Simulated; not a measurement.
**CH3FSSi: rigid torsion scan, by script**

A script is to give a rigid torsion scan; the system is CH3FSSi.

Computed with an electronic-structure code through its Python package. Level of theory: Hartree-Fock/6-31G*.

## Step 1: The system

Bond lengths: C1–S2 1.751 Å, S2–Si3 2.141 Å, Si3–F4 1.524 Å, C1–H5 1.098 Å, C1–H6 1.165 Å, C1–H7 1.093 Å. Angles: C1–S2–Si3 101.2°, S2–C1–H5 114.5°, S2–C1–H6 109.6°, S2–C1–H7 113.2°, H5–C1–H6 104.9°, H5–C1–H7 109.3°, H6–C1–H7 104.7°, S2–Si3–F4 109.9°.

No structure file is read: the coordinates are typed or built in the script.

## Step 2: The script

Contents of torsion.py:

```python
# -*- coding: utf-8 -*-
import dft as az
from ase import Atoms


def main():
    atoms = Atoms(["C", "S", "Si", "F", "H", "H", "H"], positions=[
        (-0.4621, 0.695, -0.0519),
        (0.9664, 0.4695, 0.936),
        (1.4799, -1.5552, 0.4657),
        (0.5117, -2.1087, -0.5735),
        (-1.3013, 0.0357, 0.2049),
        (-0.8733, 1.7746, 0.0967),
        (-0.2601, 0.6211, -1.1236),
    ])

    first = (
        az.Crystal.molecule_from_ase(atoms).calculation()
        .basis(gaussian="6-31G*")
        .functional("hf")
        .relax(force_tolerance=0.02, max_steps=80)
    )
    atoms.positions = first.run().report["positions_ang"]

    start = atoms.get_dihedral(4, 0, 1, 2)
    energies = {}
    for turn in range(0, 360, 40):
        turned = atoms.copy()
        turned.set_dihedral(4, 0, 1, 2, start + turn, indices=[1, 2, 3])
        calc = (
            az.Crystal.molecule_from_ase(turned).calculation()
            .basis(gaussian="6-31G*")
            .functional("hf")
        )
        energies[round((start + turn) % 360)] = calc.run().report["free_energy_ev"]
    floor = min(energies.values())
    print("dihedral H4-C0-S1-Si2 (deg)   E - E(min) (eV)")
    for angle, e in sorted(energies.items()):
        print(f"{angle:8d} {(e - floor):14.3f}  " + "#" * int(30 * (e - floor) / max(max(energies.values()) - floor, 1e-9)))


if __name__ == "__main__":
    main()
```

## Step 3: The run

Command:

```bash
$ python torsion.py
```

The program printed:

```text
dihedral H4-C0-S1-Si2 (deg)   E - E(min) (eV)
      20          0.009  #########
      60          0.000
     100          0.009  ########
     140          0.018  ##################
     180          0.021  #####################
     220          0.029  #############################
     260          0.029  ##############################
     300          0.021  ######################
     340          0.018  ##################
```

Run time: 18 s. Hardware: 1 thread of Arm Neoverse V1, shared host; peak memory 0.22 GiB.

## Step 4: Path of the relaxation of run 0

Relaxation path:

| step | energy from step 1 (eV) | largest force component (eV/Å) |
| --- | --- | --- |
| 1 | 0.0000 | 3.3050 |
| 2 | -0.3363 | 1.1846 |
| 3 | -0.4575 | 0.9339 |
| 4 | -0.4716 | 0.5290 |
| 5 | -0.4808 | 0.0481 |
| 6 | -0.4812 | 0.0159 |

Step 1 is the start.

Before: Bond lengths: C1–S2 1.751 Å, S2–Si3 2.141 Å, Si3–F4 1.524 Å, C1–H5 1.098 Å, C1–H6 1.165 Å, C1–H7 1.093 Å. Angles: C1–S2–Si3 101.2°, S2–C1–H5 114.5°, S2–C1–H6 109.6°, S2–C1–H7 113.2°, H5–C1–H6 104.9°, H5–C1–H7 109.3°, H6–C1–H7 104.7°, S2–Si3–F4 109.9°.

After: Bond lengths: C1–S2 1.830 Å, S2–Si3 2.139 Å, Si3–F4 1.608 Å, C1–H5 1.079 Å, C1–H6 1.080 Å, C1–H7 1.079 Å. Angles: C1–S2–Si3 106.8°, S2–C1–H5 110.7°, S2–C1–H6 106.8°, S2–C1–H7 110.6°, H5–C1–H6 109.5°, H5–C1–H7 109.7°, H6–C1–H7 109.5°, S2–Si3–F4 100.1°.

Run 0 is this relaxation; the runs after it count from 1.

## Step 5: Run by run

One row for each of the 9 runs:

```csv
run,turn (°),energy from run 1 (eV),SCF cycles,CPU time (s)
1,0,0.0000,13,0.65
2,40,0.0086,13,0.66
3,80,0.0181,13,0.65
4,120,0.0213,13,0.64
5,160,0.0289,13,0.65
6,200,0.0291,13,0.64
7,240,0.0213,13,0.65
8,280,0.0181,13,0.65
9,320,0.0089,13,0.65
```

## Step 6: Summary of results

| quantity | value |
| --- | --- |
| runs compared | 9 |
| range of energy | 0.029 eV |
| lowest point, turn (°) | 0 |

What this shows: The lowest point lies at a turn of 0°, the highest 0.029 eV (2.8 kJ/mol) above it at 200°. The grid can miss the true lowest and highest points, and the rest of the molecule is held rigid. Run 0: The relaxation took 5 moves; the largest shift is 0.124 Å, of atom 3 (Si). The scan is rigid and the energies are electronic, in a modest basis. With rigid groups the curve can differ much from the relaxed path, the start wasn't checked as a minimum of this torsion, and equivalent turns needn't return to the same energy.
